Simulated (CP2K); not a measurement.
# AlBSnSiH7F (SMILES B[SiH](F)[SnH2][AlH2]) at GFN1-xTB

Aim: energy and forces of AlBSnSiH7F. 

The calculation is run with CP2K 2026.2.

4 further runs of the same task are left out: 2 that didn't finish, 2 set aside as unsound or not needed.

## (1) The molecule

AlBSnSiH7F: 12 atoms, total charge 0, spin state singlet. SMILES: `B[SiH](F)[SnH2][AlH2]`. The shape comes from a force field and isn't a relaxed structure. This is one conformer, not always the lowest.

Bond lengths: B1–Si2 1.880 Å, Si2–F3 1.663 Å, Si2–Sn4 2.527 Å, Sn4–Al5 2.642 Å, B1–H6 1.254 Å, B1–H7 1.165 Å, Si2–H8 1.454 Å, Sn4–H9 1.773 Å, Sn4–H10 1.680 Å, Al5–H11 1.618 Å, Al5–H12 1.602 Å. Some angles: B1–Si2–F3 108.9°, B1–Si2–Sn4 111.2°, F3–Si2–Sn4 107.8°, Si2–Sn4–Al5 108.2°, B1–Si2–H8 110.4°, F3–Si2–H8 109.0°, Sn4–Si2–H8 109.4°, Si2–B1–H6 120.3°, Si2–B1–H7 123.4°, Si2–Sn4–H9 105.8°.

## (2) Energy and gradient at GFN1-xTB

Input file calc.inp:

```
&GLOBAL
  PROJECT_NAME calc
  RUN_TYPE ENERGY_FORCE
  PRINT_LEVEL MEDIUM
&END GLOBAL

&FORCE_EVAL
  METHOD QS
  &DFT
    &QS
      METHOD XTB
      EPS_DEFAULT 1.0E-14
      &XTB
        GFN_TYPE TBLITE
        &TBLITE
          METHOD GFN1
        &END TBLITE
        CHECK_ATOMIC_CHARGES F
      &END XTB
    &END QS
    &POISSON
      PERIODIC NONE
      POISSON_SOLVER ANALYTIC
    &END POISSON
    &SCF
      SCF_GUESS ATOMIC
      EPS_SCF 1.0E-07
      MAX_SCF 150
      ADDED_MOS 2
      &DIAGONALIZATION
        ALGORITHM STANDARD
      &END DIAGONALIZATION
      &MIXING
        METHOD DIRECT_P_MIXING
        ALPHA 0.4
      &END MIXING
      &SMEAR ON
        METHOD FERMI_DIRAC
        ELECTRONIC_TEMPERATURE [K] 300
      &END SMEAR
    &END SCF
    &PRINT
      &MOMENTS
        PERIODIC F
        REFERENCE COM
        MAX_MOMENT 1
      &END MOMENTS
      &MO ON
        ENERGIES T
        OCCUPATION_NUMBERS T
        NDIGITS 6
        &EACH
          QS_SCF 0
        &END EACH
        ADD_LAST NUMERIC
      &END MO
      &HIRSHFELD OFF
      &END HIRSHFELD
    &END PRINT
  &END DFT
  # structure
  &SUBSYS
    &CELL
      ABC 16.5 16.8 17
      PERIODIC NONE
    &END CELL
    &COORD
      B     -1.367300    -0.191700     1.786200
      Si     0.350200    -0.823900     1.358100
      F      1.480200     0.146600     2.097500
      Sn     0.764000    -0.733200    -1.132900
      Al     0.194600     1.705900    -1.974800
      H     -1.717000     0.965500     1.453800
      H     -2.169900    -0.836300     2.331600
      H      0.520100    -2.189500     1.827600
      H     -0.416200    -1.838600    -1.859300
      H      2.341400    -1.183300    -1.493900
      H     -1.254600     2.361600    -1.681200
      H      1.351400     2.561600    -2.678600
    &END COORD
    &TOPOLOGY
      &CENTER_COORDINATES
      &END CENTER_COORDINATES
    &END TOPOLOGY
  &END SUBSYS
  &PRINT
    &FORCES ON
    &END FORCES
  &END PRINT
&END FORCE_EVAL
```

Launch:

```console
$ OMP_NUM_THREADS=1 cp2k.psmp calc.inp > calc.out
```

Log:

```text
CP2K| version string:                                       CP2K version 2026.2
[...]
 GLOBAL| Method name                                                        CP2K
[...]
 GLOBAL| Run type                                                   ENERGY_FORCE
[...]
                             - Atoms:                                         12
[...]
                             - Spherical basis functions:                     49
[...]
 Number of electrons:                                                         28
[...]
  *** SCF run converged in    14 steps ***
[...]
  Fermi energy:                                                -0.36071071393275
[...]
 TB_DIPOLE| Moment [Debye]         -1.09536680      -1.29952704      -0.14667814
 TB_DIPOLE| Derivative [a.u.]       0.00000000       0.00000000       0.00000000
[...]
 ENERGY| Total FORCE_EVAL ( QS ) energy [hartree]            -15.966672137338149
 FORCES| Atomic forces [hartree/bohr]
 FORCES|   Atom     x               y               z               |f|
 FORCES|      1 -1.93241600E-02  3.43363828E-02  4.03369325E-04   3.94027036E-02
 FORCES|      2  4.78023316E-02 -4.09539099E-03  9.32492927E-03   4.88752437E-02
 FORCES|      3 -1.89589605E-02 -1.93969256E-02 -1.22229341E-02   2.97503449E-02
 FORCES|      4 -2.29057032E-02  2.94558441E-02 -1.47985955E-02   4.01412060E-02
 FORCES|      5  2.76654727E-03 -1.34205322E-02  3.35721594E-03   1.41079895E-02
 FORCES|      6 -6.53709201E-04 -1.46046844E-02  5.73131766E-03   1.57026158E-02
 FORCES|      7 -1.62575236E-02 -3.59892500E-03  3.65913670E-03   1.70484197E-02
 FORCES|      8  6.94042756E-03  2.51621372E-04  6.85439173E-03   9.75784474E-03
 FORCES|      9  1.36692293E-02  1.25996346E-03  3.16352108E-03   1.40869871E-02
 FORCES|     10  4.93799628E-03 -1.08835283E-02 -3.97032808E-03   1.25935897E-02
 FORCES|     11  8.18811662E-03 -9.75623717E-04 -3.03247693E-03   8.78595537E-03
 FORCES|     12 -6.20459227E-03  1.67179841E-03  1.53045288E-03   6.60561589E-03
 FORCES| Sum     6.67868538E-17 -1.68268177E-16 -7.71951947E-17
[...]
```

Wall time 1.1 s (1 thread of Intel Xeon Platinum 8259CL at 2.50GHz (Skylake/Cascade Lake), shared host); peak memory 0.19 GiB.

## (3) What came out

At GFN1-xTB:

| quantity | value |
| --- | --- |
| total energy | -15.96667 Eh |
| dipole moment (from atomic charges alone) | 1.71 D |
| HOMO energy | -10.53 eV |
| LUMO energy | -9.10 eV |
| HOMO–LUMO gap | 1.43 eV |
| largest force on an atom | 2.513 eV/Å |

The dipole comes from point charges on the atoms alone, without atomic dipoles, so it is partial. The largest force is 2.51 eV/Å: the shape isn't a stationary point for this species at this level.
